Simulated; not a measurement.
# A free layer of NiO2

Aim: for NiO2, relax the free sheet, then compute the sheet's bands, levels and charges.

Program: an electronic-structure code. Level of theory: DFT PBE+D3(BJ), scalar-relativistic, plane waves, PAW. These are calculated values, not measurements.

2 further runs of the same task are left out: 2 that didn't finish. Runs told in other sessions of the task aren't counted.

### 1 Starting point

The structure is trigonal, space group P-3m1 (No. 164). Conventional cell: a = 2.585 Å, b = 2.585 Å, c = 32.000 Å, α = 90.00°, β = 90.00°, γ = 120.00°. Ni (site symmetry -3m) is surrounded by 6 O at 1.85 Å. O (site symmetry 3m) has 3 Ni at 1.85 Å in its first shell of neighbours.

As a file:

```
CELL_PARAMETERS angstrom
2.58463 0.00000 0.00000
-1.29232 2.23836 0.00000
0.00000 0.00000 32.00000
ATOMIC_POSITIONS crystal
Ni 0.00000 0.00000 0.50000
O 0.33333 0.66667 0.53425
O 0.66667 0.33333 0.46575
```

### 2 Quick check of gap and forces

Along c the cell is not periodic, so the sheet has no images above or below.

input.yaml reads:

```yaml
crystal:
  lattice:
    - [2.58463104, 0.0, 0.0]
    - [-1.29231552, 2.23835614, 0.0]
    - [0.0, 0.0, 32.0]
  atoms:
    - { symbol: Ni, position: [0.0, 0.0, 0.5], spin: 2.0 }
    - { symbol: O, position: [0.3333333333, 0.6666666667, 0.5342528657] }
    - { symbol: O, position: [0.6666666667, 0.3333333333, 0.4657471343] }
  periodic: [true, true, false]
basis:
  ecutwfc: 420
kpoints:
  mp_grid: { grid: [12, 12, 1] }
hamiltonian:
  xc: pbe
  dispersion: d3bj
scf:
  occupations: { method: gaussian, width: 0.1 }
  lower_state_search: "off"
output:
  forces: true
  stress: true
  eigenvalues: true
  populations: true
magnetization:
  spin_polarized: true
```

The run is started by

```console
$ dft run input.yaml --threads 2 --pin off --max-ram 5120MiB --backend cpu --events-out ev --progress --plain --runs-dir out
```

Output:

```text
[... 47 lines left out ...]
SCF 1 converged in 14 iterations: F = -6971.471951 eV  dr2 = 1.83e-10
SCF converged after 14 iterations
Magnetization: 0.0000 μB (15.0000 up, 15.0000 down)
Absolute magnetization: 0.0000 μB (∫|ρ↑−ρ↓|, with the PAW one-centre terms)
Spin contamination: 0.0000 ħ² per cell (⟨S²⟩ above its minimum at these occupations)
Per-site moments (μB) at R_I (Å): [(-1.5653801981501523e-6, 0.7637590453941193), (7.486444008599289e-7, 0.7637590453941193), (7.486444009252544e-7, 0.7637590453941198)]
Free energy (F): -6971.471951 eV
Harris-Foulkes:  -6971.471951 eV  (|F-HF|=2.68e-10)
Internal energy: -6971.471951 eV  (E = F + TS)
E sigma→0 (E₀):  -6971.471951 eV
Fermi energy:    -7.708816 eV
--- Per-component energies (eV) ---
  E_band       = -972.651096
  E_kinetic    = 627.624328
  E_local      = -103986.564247  (includes V_loc(G=0)·N_el)
  E_nonlocal   = 723.018617
  E_hartree    = 51268.426827
  E_xc         = -232.403646
  E_vxc        = -297.776818  (∫ρ·V_xc dr)
  E_paw        = -1934.430118  (= ΣΔE_a)
  E_vpaw       = -575.812186  (= ΣTr[D̂ρ^β])
  E_aug_tail   = 0.004987  (compensation charges beyond the density's cutoff)
  E_ewald      = 46563.214288
  E_disp       = -0.362989  (pairwise vdW)
  E_smearing   = -0.000000  (= −TS)
  E_closure    = 0.000000  (closes the sum)
  Σ components = -6971.471951   (vs F -6971.471951, Δ=0.00e0)
--- Forces (eV/Å), atoms counted from 1 ---
  atom   1  Ni     0.00000000    -0.00000000     0.00000000
  atom   2  O     -0.00000000    -0.00000000    -0.80873842
  atom   3  O      0.00000000     0.00000000     0.80873842
  max |Σ_I F_I| component: 9.25e-18 eV/Å
--- 2D stress c σ (N/m, compression-positive) ---
       16.032609       0.000000       0.000000
        0.000000      16.032609       0.000000
        0.000000       0.000000       0.000000
  P = ½ c Tr σ = 16.0326 N/m
--- Band table (eV; the first three rows and the last of 38) ---
  k-point 0 ↑: bands = ["-112.5387", "-72.9297", "-72.8379", "-72.8379", "-28.1494", "-26.3252", "-14.5845", "-13.1827", "-13.1827", "-10.4630", "-10.4630", "-10.1782", "-9.0891", "-8.7274", "-8.7274", "-5.8904", "-5.8904", "-0.6507 (-0.6508°)", "-0.2900", "0.2567"]
  k-point 1 ↑: bands = ["-112.5377", "-72.9285", "-72.8460", "-72.8398", "-28.0337", "-26.2908", "-14.4519", "-13.3552", "-13.1273", "-10.7020", "-10.6080", "-9.9772", "-9.3619", "-8.6372", "-8.6343", "-6.1561", "-5.9412", "-0.4016 (-0.4017°)", "-0.0876", "0.4754"]
  k-point 2 ↑: bands = ["-112.5352", "-72.9250", "-72.8682", "-72.8451", "-27.7038", "-26.1964", "-14.0883", "-13.6909", "-12.9942", "-11.5111", "-10.8807", "-9.7376", "-9.6003", "-8.5616", "-8.5120", "-6.7046", "-6.0460", "0.2813 (0.2810°)", "0.5107", "1.1174"]
  k-point 18 ↓: bands = ["-112.5228", "-72.9222", "-72.9222", "-72.9085", "-25.7464", "-25.7464", "-14.1415", "-14.1415", "-13.3728", "-12.0855", "-12.0855", "-11.5518", "-9.6622", "-8.8601", "-8.8601", "-6.5091", "-6.5091", "6.3993", "6.3993", "7.4109"]
  ° read free of the cell's end (the report's vacuum.weakly_bound_levels)
--- Löwdin populations: 3 sites ---
  site symbol       q [e]    m [muB]
     0     Ni     16.7793    -0.0000
     1      O      6.5439     0.0000
     2      O      6.5439     0.0000
  spilling = 0.004427 (of n_electrons = 30.000000)
```

It took 9.4 s on 2 threads of Intel Xeon Platinum 8488C (Sapphire Rapids), shared host; peak memory 0.53 GiB.

From the log: gap on the mesh 1.61 eV; ionisation potential 8.51 eV; electron affinity 6.91 eV.

Largest force 0.81 eV/Å, gap on this mesh 1.61 eV. 

(Continued in part 2 of 4.)
